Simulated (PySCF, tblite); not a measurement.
# C5H8ClF3Ge: geometry, infrared bands and NMR shifts

Aim: predict the infrared bands and NMR shifts of C5H8ClF3Ge (`FC(F)[C@@]1(Cl)[GeH2][CH2]C[C@H]1F`).

Programs: tblite 0.8.0 and PySCF 2.14.0, with density-fitted response routines of our own. Each step states its level of theory. These are calculated values for one molecule in the gas phase, unless marked as measured. Atoms count from 0, in the outputs and in this text.

## Step 1: The molecule as given

18 atoms, charge 0, multiplicity 1; geometry from: force field or distance geometry start.

Bonds of the start (Å): F0–C1 1.39, C1–F2 1.40, C1–C3 1.53, C3–Cl4 1.81, C3–Ge5 1.93, Ge5–C6 1.92, C6–C7 1.53, C7–C8 1.54, C8–F9 1.39, C8–C3 1.54, C1–H10 1.10, Ge5–H11 1.55, Ge5–H12 1.56, C6–H13 1.11, C6–H14 1.11, C7–H15 1.11, C7–H16 1.11, C8–H17 1.11.

## Step 2: Relaxing the molecule with GFN2-xTB

What the job is given:

```
{"job": {"kind": "relax", "xc": "GFN2-xTB", "basis": "xTB"}, "charge": 0, "multiplicity": 1}
F      2.763900    -0.894500    -1.156000
C      2.090100     0.234100    -0.693200
F      2.989700     0.989400     0.061000
C      0.895200    -0.179500     0.173700
Cl     1.469900    -1.059300     1.644700
Ge    -0.125000     1.356600     0.752800
C     -1.817100     0.529500     0.368200
C     -1.493900    -0.939100     0.102600
C     -0.119000    -1.062600    -0.579900
F     -0.249900    -0.640400    -1.893100
H      1.754000     0.832700    -1.553300
H      0.112300     2.579300    -0.162200
H      0.056000     1.637300     2.279300
H     -2.509100     0.632100     1.228100
H     -2.258900     1.007900    -0.530600
H     -2.291300    -1.394500    -0.528900
H     -1.477300    -1.495300     1.065300
H      0.201600    -2.127300    -0.590100
```

The run is started by

```console
> OMP_NUM_THREADS=1 python probes_run.py task.json out
```

One launch serves the whole session: the jobs run in the order shown.

Standard output:

```text
step      E/eV     max force
  0    -964.75094    2.068
  1    -964.92870    0.864
  2    -964.98802    0.456
  3    -965.00994    0.411
  4    -965.03312    0.349
  5    -965.04460    0.260
  6    -965.05757    0.331
  7    -965.07040    0.386
  8    -965.08157    0.248
  9    -965.08751    0.162
 10    -965.09133    0.163
 11    -965.09560    0.244
 12    -965.10138    0.247
 13    -965.10675    0.177
 14    -965.11033    0.153
 15    -965.11299    0.130
 16    -965.11609    0.170
 17    -965.12000    0.200
 18    -965.12438    0.215
 19    -965.12866    0.242
 20    -965.13310    0.219
 21    -965.13812    0.217
 22    -965.14307    0.215
 23    -965.14670    0.144
 24    -965.14879    0.103
 25    -965.15010    0.093
 26    -965.15131    0.088
 27    -965.15263    0.094
 28    -965.15398    0.109
 29    -965.15530    0.104
 30    -965.15653    0.078
 31    -965.15759    0.077
 32    -965.15843    0.064
 33    -965.15906    0.068
 34    -965.15953    0.049
 35    -965.15996    0.049
 36    -965.16043    0.051
 37    -965.16092    0.069
 38    -965.16137    0.060
 39    -965.16179    0.052
 40    -965.16221    0.056
 41    -965.16269    0.066
 42    -965.16324    0.075
 43    -965.16381    0.051
 44    -965.16441    0.081
 45    -965.16506    0.083
 46    -965.16568    0.071
 47    -965.16617    0.049
 48    -965.16658    0.052
 49    -965.16706    0.072
 50    -965.16763    0.077
 51    -965.16814    0.067
 52    -965.16850    0.050
 53    -965.16875    0.044
 54    -965.16902    0.053
 55    -965.16938    0.068
 56    -965.16979    0.054
 57    -965.17018    0.059
 58    -965.17054    0.041
 59    -965.17088    0.058
 60    -965.17117    0.049
 61    -965.17137    0.025
 62    -965.17151    0.023
 63    -965.17161    0.023
 64    -965.17170    0.020
 65    -965.17178    0.019
 66    -965.17184    0.018
 67    -965.17189    0.015
 68    -965.17193    0.013
 69    -965.17198    0.013
 70    -965.17203    0.017
 71    -965.17210    0.020
 72    -965.17217    0.019
 73    -965.17225    0.019
 74    -965.17233    0.020
 75    -965.17243    0.023
 76    -965.17253    0.023
 77    -965.17262    0.020
 78    -965.17269    0.018
 79    -965.17277    0.025
 80    -965.17287    0.035
 81    -965.17298    0.034
 82    -965.17306    0.020
 83    -965.17312    0.018
 84    -965.17316    0.018
 85    -965.17319    0.015
 86    -965.17322    0.010
```

Relaxation path: (not every step is listed)

| step | energy from step 0 (eV) | largest force (eV/Å) |
| --- | --- | --- |
| 0 | 0.0000 | 2.0684 |
| 1 | -0.1778 | 0.8641 |
| 2 | -0.2371 | 0.4563 |
| 3 | -0.2590 | 0.4115 |
| 4 | -0.2822 | 0.3485 |
| 5 | -0.2937 | 0.2600 |
| 6 | -0.3066 | 0.3305 |
| 7 | -0.3195 | 0.3857 |
| 8 | -0.3306 | 0.2483 |
| 15 | -0.3620 | 0.1296 |
| 22 | -0.3921 | 0.2151 |
| 29 | -0.4044 | 0.1039 |
| 36 | -0.4095 | 0.0510 |
| 43 | -0.4129 | 0.0514 |
| 50 | -0.4167 | 0.0774 |
| 57 | -0.4192 | 0.0587 |
| 64 | -0.4208 | 0.0203 |
| 71 | -0.4212 | 0.0204 |
| 78 | -0.4217 | 0.0176 |
| 81 | -0.4220 | 0.0335 |
| 82 | -0.4221 | 0.0198 |
| 83 | -0.4222 | 0.0181 |
| 84 | -0.4222 | 0.0181 |
| 85 | -0.4222 | 0.0151 |
| 86 | -0.4223 | 0.0097 |

Distances of close pairs at the start and the end, largest changes first:

| bond | before (Å) | after (Å) | change (Å) |
| --- | --- | --- | --- |
| Ge5–C6 | 1.922 | 1.991 | +0.069 |
| Ge5–H12 | 1.563 | 1.496 | -0.066 |
| C3–Ge5 | 1.933 | 1.994 | +0.061 |
| F0–C1 | 1.394 | 1.350 | -0.043 |
| Ge5–H11 | 1.545 | 1.502 | -0.043 |
| C1–F2 | 1.396 | 1.362 | -0.033 |
| C3–Cl4 | 1.808 | 1.777 | -0.031 |
| C1–C3 | 1.533 | 1.502 | -0.031 |

The final coordinates are the input of the step that follows.

## Step 3: Infrared spectrum with GFN2-xTB

What the job is given:

```
{"job": {"kind": "ir", "xc": "GFN2-xTB", "basis": "xTB"}, "charge": 0, "multiplicity": 1}
F      2.980365    -0.936117    -0.704793
C      2.127116     0.106220    -0.613688
F      2.800719     1.106548     0.020328
C      0.872509    -0.201679     0.153335
Cl     1.266107    -1.123839     1.620067
Ge    -0.134461     1.430985     0.696349
C     -1.862267     0.469782     0.462903
C     -1.478420    -0.973298     0.113905
C     -0.164015    -0.960940    -0.654791
F     -0.356889    -0.205556    -1.807372
H      1.903203     0.455477    -1.632247
H      0.103700     2.555351    -0.271110
H      0.271843     1.834148     2.079045
H     -2.504999     0.498838     1.339484
H     -2.412179     0.919220    -0.363533
H     -2.251218    -1.447925    -0.491570
H     -1.332723    -1.565188     1.016642
H      0.162850    -1.955707    -0.974610
```

Standard output:

```text
mode    cm-1     km/mol
  1      55.1      1.31
  2      68.7      2.21
  3     104.9      0.27
  4     134.1      1.92
  5     167.6      3.96
  6     179.6      6.83
  7     194.6      0.98
  8     268.8     13.07
  9     316.2      8.87
 10     333.1      2.66
 11     382.2     16.65
 12     420.9     23.22
 13     468.6     12.34
 14     534.6      2.70
 15     548.2     12.67
 16     588.3     20.80
 17     606.7    117.28
 18     633.8     11.64
 19     665.9     49.43
 20     766.0     33.09
 21     806.4    142.49
 22     861.4     21.85
 23     900.7     29.66
 24     934.6     17.52
 25     985.5     26.92
 26    1011.1    101.51
 27    1019.8     41.44
 28    1058.5     49.47
 29    1092.0     74.04
 30    1124.6      7.07
 31    1150.8     55.35
 32    1158.1     19.22
 33    1235.4      1.84
 34    1254.7      5.52
 35    1265.6     22.56
 36    1266.1      9.02
 37    1294.1     43.98
 38    1309.7      0.77
 39    1443.7      3.13
 40    1465.0     14.19
 41    1979.4    195.88
 42    2060.0    368.34
 43    2909.2     21.32
 44    2942.1     32.29
 45    2983.0      7.51
 46    2997.9     30.65
 47    3007.7     12.25
 48    3015.1     24.67
```

Which atoms move in the most intense modes:

| cm⁻¹ | km/mol | atoms |
| --- | --- | --- |
| 607 | 117.3 | H12 45 %, H11 34 % |
| 806 | 142.5 | H12 49 %, H11 46 % |
| 1011 | 101.5 | C1 49 %, F2 26 % |
| 1058 | 49.5 | H15 23 %, C3 17 %, C7 13 %, C8 12 % |
| 1092 | 74.0 | C1 19 %, C8 17 %, C7 14 %, H16 12 % |
| 1151 | 55.4 | C3 34 %, H17 20 %, H10 12 % |
| 1979 | 195.9 | H11 77 %, H12 22 % |
| 2060 | 368.3 | H12 76 %, H11 22 % |

## Step 4: NMR shieldings: PBE0/pcSseg-1

The job, as its differences from that of step 3:

```diff
@@ -1,2 +1,2 @@
-{"job": {"kind": "ir", "xc": "GFN2-xTB", "basis": "xTB"}, "charge": 0, "multiplicity": 1}
+{"job": {"kind": "nmr", "xc": "PBE0", "basis": "pcSseg-1"}, "charge": 0, "multiplicity": 1}
 F      2.980365    -0.936117    -0.704793
```

With the program's defaults for keys left out, this is: GIAO PBE0/pcSseg-1 NMR shielding, non-relativistic, gas phase.

Standard output:

```text
coarse grid: 75312 points
cycle   1  E = -3030.7113118255  dE =  7.384e-01  |g| = 1.172e+00  |ddm| = 4.031e+00
cycle   2  E = -3030.5591013917  dE =  1.522e-01  |g| = 1.499e+00  |ddm| = 1.628e+00
cycle   3  E = -3030.8616398395  dE = -3.025e-01  |g| = 1.862e-01  |ddm| = 1.134e+00
cycle   4  E = -3030.8667684198  dE = -5.129e-03  |g| = 7.709e-02  |ddm| = 1.986e-01
cycle   5  E = -3030.8677011647  dE = -9.327e-04  |g| = 1.134e-02  |ddm| = 7.023e-02
cycle   6  E = -3030.8677278389  dE = -2.667e-05  |g| = 4.111e-03  |ddm| = 1.497e-02
cycle   7  E = -3030.8677309707  dE = -3.132e-06  |g| = 6.595e-04  |ddm| = 4.253e-03
final grid: 158616 points
cycle   8  E = -3030.8676715066  dE = -8.598e-08  |g| = 7.422e-04  |ddm| = 2.896e-03
cycle   9  E = -3030.8676714341  dE =  7.242e-08  |g| = 9.759e-04  |ddm| = 1.581e-03
cycle  10  E = -3030.8676716101  dE = -1.759e-07  |g| = 9.527e-05  |ddm| = 9.218e-04
cycle  11  E = -3030.8676716120  dE = -1.871e-09  |g| = 2.761e-05  |ddm| = 1.172e-04
cycle  12  E = -3030.8676716121  dE = -1.000e-10  |g| = 3.627e-06  |ddm| = 2.355e-05
converged SCF energy = -3030.8676716121

GIAO shielding tensors (ppm)
atom      isotropic    diamagn.    paramagn.     s11        s22        s33       span
  0 F      311.319     469.731    -158.412    224.253    331.340    378.364    154.111
  1 C       66.735     239.694    -172.960     40.485     70.886     88.834     48.349
  2 F      299.735     472.167    -172.432    151.153    339.772    408.281    257.128
  3 C      120.157     252.559    -132.402    109.195    123.903    127.372     18.176
  4 Cl     825.791    1147.883    -322.092    682.232    757.558   1037.582    355.350
  5 Ge    1409.706    2754.346   -1344.640   1299.229   1413.974   1515.916    216.687
  6 C      181.011     248.764     -67.754    162.183    183.891    196.957     34.774
  7 C      152.629     247.873     -95.244    129.498    156.416    171.972     42.475
  8 C       87.149     243.019    -155.870     60.236     73.417    127.795     67.559
  9 F      378.055     476.556     -98.502    340.752    371.658    421.753     81.001
 10 H       25.084      28.637      -3.552     22.325     25.026     27.903      5.578
 11 H       26.971      28.932      -1.961     20.314     21.728     38.869     18.555
 12 H       27.304      28.944      -1.640     20.392     22.640     38.879     18.487
 13 H       30.405      28.487       1.917     24.981     26.817     39.416     14.435
 14 H       30.332      29.256       1.076     25.071     26.631     39.295     14.224
 15 H       29.232      28.844       0.388     23.361     26.969     37.365     14.005
 16 H       29.320      30.037      -0.717     23.941     28.943     35.076     11.135
 17 H       26.666      30.077      -3.410     24.041     25.923     30.035      5.994
```

Wall time 2.7 min (1 thread of Intel Xeon at 2.50GHz, shared host); peak memory 1.2 GiB.

Shifts follow as δ = σ(reference) − σ, with reference shieldings (ppm) from runs at the same level and on the same kind of geometry: 1H TMS 31.72, 13C TMS 186.9, 19F CFCl3 170.9, 73Ge GeMe4 1331, 35Cl HCl 950. The references are single molecules in the gas phase, so shifts against H2O, NH3, PH3, H3PO4 or CFCl3 are not on the usual liquid scales and can be off by tens of ppm.

| atoms | environment | σ (ppm) | δ (ppm) |
| --- | --- | --- | --- |
| C1 | sp3 CH bonded to 2 F | 66.7 | 120.2 |
| C8 | sp3 CH bonded to F | 87.1 | 99.8 |
| C3 | fully substituted sp3 carbon bonded to Cl and Ge | 120.2 | 66.8 |
| C7 | sp3 CH2 in a ring | 152.6 | 34.3 |
| C6 | sp3 CH2 bonded to Ge | 181.0 | 5.9 |
| H10 | hydrogen on an sp3 CH bonded to 2 F | 25.08 | 6.63 |
| H17 | hydrogen on an sp3 CH bonded to F | 26.67 | 5.05 |
| H11 | hydrogen on a germanium bonded to 2 C, in a 5-membered ring | 26.97 | 4.75 |
| H12 | hydrogen on a germanium bonded to 2 C, in a 5-membered ring | 27.30 | 4.41 |
| H15 | hydrogen on an sp3 CH2 in a ring | 29.23 | 2.49 |
| H16 | hydrogen on an sp3 CH2 in a ring | 29.32 | 2.40 |
| H14 | hydrogen on an sp3 CH2 bonded to Ge | 30.33 | 1.38 |
| H13 | hydrogen on an sp3 CH2 bonded to Ge | 30.40 | 1.31 |
| F2 | fluorine of a CF2 group | 299.7 | -128.8 |
| F0 | fluorine of a CF2 group | 311.3 | -140.4 |
| F9 | fluorine on an sp3 carbon | 378.1 | -207.1 |
| Cl4 | chlorine bonded to C | 826 | 124 |
| Ge5 | germanium bonded to 2 C, 2 H, in a 5-membered ring | 1410 | -79 |

Charges from the same density, by scheme (e):

| atoms | Mulliken | IAO | Hirshfeld | ESP fit |
| --- | --- | --- | --- | --- |
| F0 | -0.29 | -0.29 | -0.10 | -0.20 |
| C1 | 0.73 | 0.44 | 0.12 | 0.38 |
| F2 | -0.30 | -0.31 | -0.10 | -0.20 |
| C3 | -0.83 | -0.24 | -0.07 | -0.34 |
| Cl4 | -0.02 | -0.07 | -0.03 | -0.03 |
| Ge5 | 0.54 | 0.63 | 0.32 | 0.35 |
| C6 | -0.46 | -0.50 | -0.15 | -0.27 |
| C7 | -0.15 | -0.27 | -0.09 | -0.15 |
| C8 | 0.27 | 0.17 | 0.05 | 0.04 |
| F9 | -0.33 | -0.33 | -0.09 | -0.17 |

Mayer bond orders: F0–C1 0.98, C1–F2 0.94, C1–C3 0.93, C3–Cl4 1.08, C3–Ge5 0.72, Ge5–C6 0.96, C6–C7 0.99, C7–C8 1.03, C8–F9 0.84, C8–C3 0.89.

Ring of atoms C3, Ge5, C6, C7, C8: NICS(0) -5.2, NICS(1) -4.4, NICS(1)zz -3.9 ppm (means of both faces).

## Step 5: Results

| quantity | value |
| --- | --- |
| strongest single infrared mode (GFN2-xTB) | 2060 cm⁻¹, 368 km/mol |
| zero-point energy (GFN2-xTB) | 74.3 kcal/mol |
| 13C shifts against TMS (PBE0/pcSseg-1) | 120.2, 99.8, 66.8, 34.3, 5.9 ppm |
| 1H shifts against TMS (PBE0/pcSseg-1) | 6.63, 5.05, 4.75, 4.41, 2.49, 2.40, 1.38, 1.31 ppm |
| 19F shifts against CFCl3 (PBE0/pcSseg-1) | -128.8, -140.4, -207.1 ppm |
| 35Cl shifts against HCl (PBE0/pcSseg-1) | 124 ppm |
| 73Ge shifts against GeMe4 (PBE0/pcSseg-1) | -79 ppm |

The optimisation took 86 steps and gained 0.422 eV; among the close pairs (by a distance rule), Ge5–C6 changed most, from 1.922 to 1.991 Å. All 48 modes are real, so the xTB geometry is a minimum. The strongest single mode, at 2060 cm⁻¹, moves mainly H12. GFN2-xTB is a fitted tight-binding method: band positions and strengths are rough. Its intensities can rank the bands wrongly. The most deshielded hydrogen is H10 (hydrogen on an sp3 CH bonded to 2 F), at 6.63 ppm: its carbon carries F, which withdraws density. At PBE0/pcSseg-1: The widest tensor belongs to Cl4: span 355 ppm, with a paramagnetic part of -322 ppm. Spin-orbit coupling is left out, which matters for shieldings and couplings at and beside the heavy atoms.
